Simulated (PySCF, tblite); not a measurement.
**C₃H₄BrFOSi: geometry, infrared bands and NMR shifts**

What infrared bands and NMR shifts should C₃H₄BrFOSi (`O=C(Br)/C=C(\F)[SiH3]`) show?

Programs: tblite 0.8.0 and PySCF 2.14.0, with density-fitted response routines of our own. Each step states its level of theory. These are calculated values for one molecule in the gas phase, unless marked as measured. Atoms count from 0, in the outputs and in this text.

## (1) Starting geometry

11 atoms, charge 0, multiplicity 1; geometry from: force field or distance geometry start.

Bonds of the start (Å): O0–C1 1.25, C1–Br2 1.92, C1–C3 1.46, C3–C4 1.34, C4–F5 1.37, C4–Si6 1.85, C3–H7 1.08, Si6–H8 1.47, Si6–H9 1.47, Si6–H10 1.48.

## (2) Relaxing the molecule with GFN2-xTB

Job settings and geometry (Å):

```
{"job": {"kind": "relax", "xc": "GFN2-xTB", "basis": "xTB"}, "charge": 0, "multiplicity": 1}
O      2.515400    -1.191400    -0.646900
C      2.159600    -0.138600    -0.084200
Br     3.539400     1.023000     0.576600
C      0.784200     0.282100     0.139500
C     -0.251500    -0.476000    -0.260000
F     -0.028600    -1.656300    -0.916600
Si    -1.967600     0.142200     0.057000
H      0.517100     1.196800     0.654000
H     -2.464600     0.837500    -1.139600
H     -2.025300     1.036900     1.216900
H     -2.772700    -1.053600     0.377400
```

Run with:

```sh
$ OMP_NUM_THREADS=1 python probes_run.py task.json out
```

One launch serves the whole session: the jobs run in the order shown.

The program printed:

```text
step      E/eV     max force
  0    -626.50487    3.857
  1    -626.59286    4.838
  2    -626.71769    0.853
  3    -626.73560    0.501
  4    -626.77394    0.930
  5    -626.79549    0.884
  6    -626.81847    0.400
  7    -626.82693    0.288
  8    -626.83427    0.312
  9    -626.83904    0.282
 10    -626.84160    0.152
 11    -626.84315    0.104
 12    -626.84446    0.162
 13    -626.84569    0.166
 14    -626.84670    0.091
 15    -626.84751    0.080
 16    -626.84812    0.076
 17    -626.84846    0.069
 18    -626.84859    0.032
 19    -626.84867    0.030
 20    -626.84876    0.042
 21    -626.84888    0.054
 22    -626.84898    0.044
 23    -626.84905    0.023
 24    -626.84910    0.030
 25    -626.84917    0.037
 26    -626.84924    0.037
 27    -626.84929    0.021
 28    -626.84933    0.017
 29    -626.84938    0.028
 30    -626.84946    0.041
 31    -626.84956    0.044
 32    -626.84968    0.031
 33    -626.84976    0.022
 34    -626.84984    0.029
 35    -626.84990    0.032
 36    -626.84998    0.025
 37    -626.85006    0.031
 38    -626.85015    0.053
 39    -626.85024    0.056
 40    -626.85032    0.035
 41    -626.85037    0.017
 42    -626.85040    0.016
 43    -626.85044    0.029
 44    -626.85049    0.036
 45    -626.85055    0.030
 46    -626.85062    0.023
 47    -626.85067    0.021
 48    -626.85072    0.026
 49    -626.85078    0.028
 50    -626.85085    0.026
 51    -626.85092    0.025
 52    -626.85097    0.023
 53    -626.85102    0.022
 54    -626.85111    0.030
 55    -626.85125    0.048
 56    -626.85145    0.053
 57    -626.85164    0.044
 58    -626.85181    0.041
 59    -626.85197    0.040
 60    -626.85221    0.067
 61    -626.85253    0.080
 62    -626.85279    0.048
 63    -626.85282    0.034
 64    -626.85291    0.010
```

Step by step: (not every step is listed)

| step | energy from step 0 (eV) | largest force (eV/Å) |
| --- | --- | --- |
| 0 | 0.0000 | 3.8570 |
| 1 | -0.0880 | 4.8382 |
| 2 | -0.2128 | 0.8532 |
| 3 | -0.2307 | 0.5012 |
| 4 | -0.2691 | 0.9296 |
| 5 | -0.2906 | 0.8841 |
| 6 | -0.3136 | 0.4000 |
| 7 | -0.3221 | 0.2884 |
| 8 | -0.3294 | 0.3124 |
| 13 | -0.3408 | 0.1658 |
| 18 | -0.3437 | 0.0318 |
| 23 | -0.3442 | 0.0228 |
| 28 | -0.3445 | 0.0171 |
| 33 | -0.3449 | 0.0224 |
| 38 | -0.3453 | 0.0532 |
| 43 | -0.3456 | 0.0294 |
| 48 | -0.3459 | 0.0263 |
| 53 | -0.3461 | 0.0224 |
| 58 | -0.3469 | 0.0410 |
| 59 | -0.3471 | 0.0398 |
| 60 | -0.3473 | 0.0666 |
| 61 | -0.3477 | 0.0804 |
| 62 | -0.3479 | 0.0480 |
| 63 | -0.3479 | 0.0342 |
| 64 | -0.3480 | 0.0100 |

Distances of close pairs at the start and the end, largest changes first:

| bond | before (Å) | after (Å) | change (Å) |
| --- | --- | --- | --- |
| C1–Br2 | 1.921 | 1.996 | +0.076 |
| O0–C1 | 1.246 | 1.181 | -0.064 |
| C4–Si6 | 1.851 | 1.910 | +0.059 |
| C4–F5 | 1.369 | 1.336 | -0.033 |
| Si6–H10 | 1.477 | 1.459 | -0.017 |
| Si6–H8 | 1.470 | 1.461 | -0.010 |
| C1–C3 | 1.456 | 1.447 | -0.009 |
| Si6–H9 | 1.466 | 1.459 | -0.007 |

The next job starts from the end point, and lists it.

## (3) Harmonic vibrations with GFN2-xTB

Job settings and geometry (Å):

```
{"job": {"kind": "ir", "xc": "GFN2-xTB", "basis": "xTB"}, "charge": 0, "multiplicity": 1}
O      2.592558    -1.167807    -0.681172
C      2.185623    -0.220644    -0.104641
Br     3.511731     1.094018     0.601747
C      0.840893     0.212166     0.206445
C     -0.263229    -0.395129    -0.253330
F     -0.151470    -1.466205    -1.043548
Si    -2.071694     0.133350     0.060805
H      0.725258     1.081230     0.831973
H     -2.569516     0.627929    -1.220152
H     -2.018863     1.173374     1.082794
H     -2.775867    -1.069613     0.493115
```

The program printed:

```text
mode    cm-1     km/mol
  1      31.3      1.19
  2      55.1      0.71
  3      95.2      0.63
  4     109.9      1.58
  5     193.5      0.50
  6     253.6      0.47
  7     332.0      5.70
  8     350.2     23.57
  9     375.7      3.18
 10     549.1     63.45
 11     570.6     73.75
 12     613.2     54.83
 13     623.7     15.23
 14     741.9    166.66
 15     756.9    156.87
 16     770.3    428.09
 17     827.9     37.72
 18     833.6     32.62
 19    1019.9    286.90
 20    1118.1     92.89
 21    1277.7     26.10
 22    1592.2    191.43
 23    1839.5    402.40
 24    2304.0    162.55
 25    2313.2    175.91
 26    2321.6    311.81
 27    3122.6      2.71
```

Which atoms move in the most intense modes:

| cm⁻¹ | km/mol | atoms |
| --- | --- | --- |
| 742 | 166.7 | H9 60 %, H10 24 %, H8 12 % |
| 770 | 428.1 | H9 34 %, H8 29 %, H10 26 % |
| 1020 | 286.9 | C3 36 %, C1 29 %, O0 13 %, C4 13 % |
| 1592 | 191.4 | C3 49 %, C4 48 % |
| 1840 | 402.4 | C1 61 %, O0 38 % |
| 2304 | 162.6 | H8 93 % |
| 2313 | 175.9 | H10 66 %, H9 28 % |
| 2322 | 311.8 | H9 65 %, H10 30 % |

## (4) NMR shieldings: PBE0/pcSseg-1

Same as in step 3 but for these lines:

```diff
@@ -1,2 +1,2 @@
-{"job": {"kind": "ir", "xc": "GFN2-xTB", "basis": "xTB"}, "charge": 0, "multiplicity": 1}
+{"job": {"kind": "nmr", "xc": "PBE0", "basis": "pcSseg-1"}, "charge": 0, "multiplicity": 1}
 O      2.592558    -1.167807    -0.681172
```

Method: GIAO PBE0/pcSseg-1 NMR shielding, non-relativistic, gas phase.

The program printed:

```text
coarse grid: 49656 points
cycle   1  E = -3154.2027220601  dE = -2.504e-01  |g| = 1.095e+00  |ddm| = 3.250e+00
cycle   2  E = -3153.4988606659  dE =  7.039e-01  |g| = 2.106e+00  |ddm| = 2.215e+00
cycle   3  E = -3154.3257531245  dE = -8.269e-01  |g| = 4.056e-01  |ddm| = 1.949e+00
cycle   4  E = -3154.3552055920  dE = -2.945e-02  |g| = 1.584e-01  |ddm| = 4.892e-01
cycle   5  E = -3154.3603306759  dE = -5.125e-03  |g| = 4.484e-02  |ddm| = 1.641e-01
cycle   6  E = -3154.3606531065  dE = -3.224e-04  |g| = 9.608e-03  |ddm| = 3.727e-02
cycle   7  E = -3154.3606695522  dE = -1.645e-05  |g| = 3.852e-03  |ddm| = 1.030e-02
cycle   8  E = -3154.3606729332  dE = -3.381e-06  |g| = 1.217e-03  |ddm| = 4.575e-03
final grid: 102928 points
cycle   9  E = -3154.3606744094  dE =  6.696e-07  |g| = 2.183e-03  |ddm| = 3.156e-03
cycle  10  E = -3154.3606715019  dE =  2.908e-06  |g| = 4.241e-03  |ddm| = 5.441e-03
cycle  11  E = -3154.3606754291  dE = -3.927e-06  |g| = 3.968e-04  |ddm| = 3.510e-03
cycle  12  E = -3154.3606754565  dE = -2.744e-08  |g| = 6.498e-05  |ddm| = 3.906e-04
cycle  13  E = -3154.3606754575  dE = -9.190e-10  |g| = 1.006e-05  |ddm| = 6.971e-05
converged SCF energy = -3154.3606754575

GIAO shielding tensors (ppm)
atom      isotropic    diamagn.    paramagn.     s11        s22        s33       span
  0 O     -284.120     396.724    -680.844   -717.296   -334.954    199.889    917.185
  1 C       13.316     244.437    -231.121    -83.366     45.189     78.126    161.492
  2 Br    1447.515    3122.601   -1675.086    658.696    926.942   2756.905   2098.209
  3 C       59.187     259.854    -200.667    -40.694    103.581    114.674    155.368
  4 C       -2.470     251.692    -254.162    -97.760     15.356     74.994    172.753
  5 F      216.077     474.044    -257.967     27.267    164.096    456.869    429.602
  6 Si     424.087     879.890    -455.802    401.911    419.860    450.490     48.579
  7 H       25.452      32.018      -6.566     21.571     21.979     32.807     11.236
  8 H       27.329      28.236      -0.907     24.337     25.572     32.078      7.741
  9 H       27.743      28.918      -1.175     24.339     27.042     31.849      7.510
 10 H       27.403      28.238      -0.836     24.265     25.709     32.234      7.969
```

It took 89 s on 1 thread, shared host.

The references, computed at this level on geometries of the same kind, shield at (ppm): 1H TMS 31.72, 13C TMS 186.9, 29Si TMS 349.2, 19F CFCl3 170.9, 17O H2O 336.1, 79Br HBr 2622. Their shielding less the atom's gives the shift. The references are single molecules in the gas phase, so shifts against H2O, NH3, PH3, H3PO4 or CFCl3 are not on the usual liquid scales and can be off by tens of ppm. Atoms listed in one row are averaged.

| atoms | environment | σ (ppm) | δ (ppm) | δ scaled to CDCl3 |
| --- | --- | --- | --- | --- |
| C4 | β carbon of a C=C–C=O unit | -2.5 | 189.4 | 182.9 |
| C1 | carbonyl carbon | 13.3 | 173.6 | 152.7 |
| C3 | α carbon of a C=C–C=O unit | 59.2 | 127.7 | 122.8 |
| H7 | hydrogen on an α carbon of a C=C–C=O unit | 25.45 | 6.26 | 6.01 |
| H8, H9, H10 | hydrogen on a silicon bonded to C | 27.49 | 4.23 | – |
| O0 | carbonyl oxygen | -284.1 | 620.2 | – |
| Br2 | bromine bonded to C | 1448 | 1175 | – |
| F5 | vinylic fluorine | 216.1 | -45.1 | – |
| Si6 | silicon bonded to C, 3 H | 424.1 | -74.9 | – |

The scaled column applies a straight-line fit of computed shieldings to shifts measured in CDCl3, with any fitted terms for Cl, Br or S neighbours, and one for carbons that bear F (root-mean-square error 0.16 ppm for H, 1.9 ppm for C).

The run also stored atomic charges by several schemes (e):

| atoms | Mulliken | IAO | Hirshfeld | ESP fit |
| --- | --- | --- | --- | --- |
| O0 | -0.26 | -0.32 | -0.19 | -0.30 |
| C1 | 0.31 | 0.33 | 0.16 | 0.38 |
| Br2 | -0.20 | -0.13 | -0.10 | -0.16 |
| C3 | -0.22 | -0.26 | -0.09 | -0.26 |
| C4 | 0.10 | 0.10 | 0.04 | 0.18 |
| F5 | -0.24 | -0.23 | -0.05 | -0.12 |
| Si6 | 0.54 | 0.61 | 0.34 | 0.28 |

Mayer bond orders: O0–C1 2.10, C1–Br2 0.92, C1–C3 0.96, C3–C4 1.66, C4–F5 0.98, C4–Si6 0.85.

## (5) Summary of results

```
                                                              quantity                    value
                             strongest single infrared mode (GFN2-xTB)     770 cm⁻¹, 428 km/mol
                                          zero-point energy (GFN2-xTB)            35.7 kcal/mol
                                13C shifts against TMS (PBE0/pcSseg-1)  189.4, 173.6, 127.7 ppm
1H shifts against TMS (PBE0/pcSseg-1, means over atoms taken as alike)           6.26, 4.23 ppm
                                17O shifts against H2O (PBE0/pcSseg-1)                620.2 ppm
                               79Br shifts against HBr (PBE0/pcSseg-1)                 1175 ppm
                              19F shifts against CFCl3 (PBE0/pcSseg-1)                -45.1 ppm
                               29Si shifts against TMS (PBE0/pcSseg-1)                -74.9 ppm
```

**Reading.** Relaxing lowered the energy by 0.348 eV in 64 steps; the close pair that moved most is C1–Br2, from 1.921 to 1.996 Å. All 27 modes are real, so the xTB geometry is a minimum. The strongest single mode, at 770 cm⁻¹, has its largest shares on H9, H8 and H10 (the list is cut at 3 atoms). Unscaled tight-binding wavenumbers are off by several per cent, some by more. Its intensities can rank the bands wrongly. C1 stands next to heavy halogen, whose spin-orbit shielding this run leaves out, so the computed shift lies too far downfield, most of all for carbon beside Br or I. The most deshielded hydrogen is H7 (hydrogen on an α carbon of a C=C–C=O unit), at 6.26 ppm: attached to an sp2 carbon and in the plane of the double bond. At PBE0/pcSseg-1: The largest span, 2098 ppm, is at Br2, where the paramagnetic term is -1675 ppm. Spin-orbit coupling is left out, which matters for shieldings and couplings at and beside the heavy atoms.
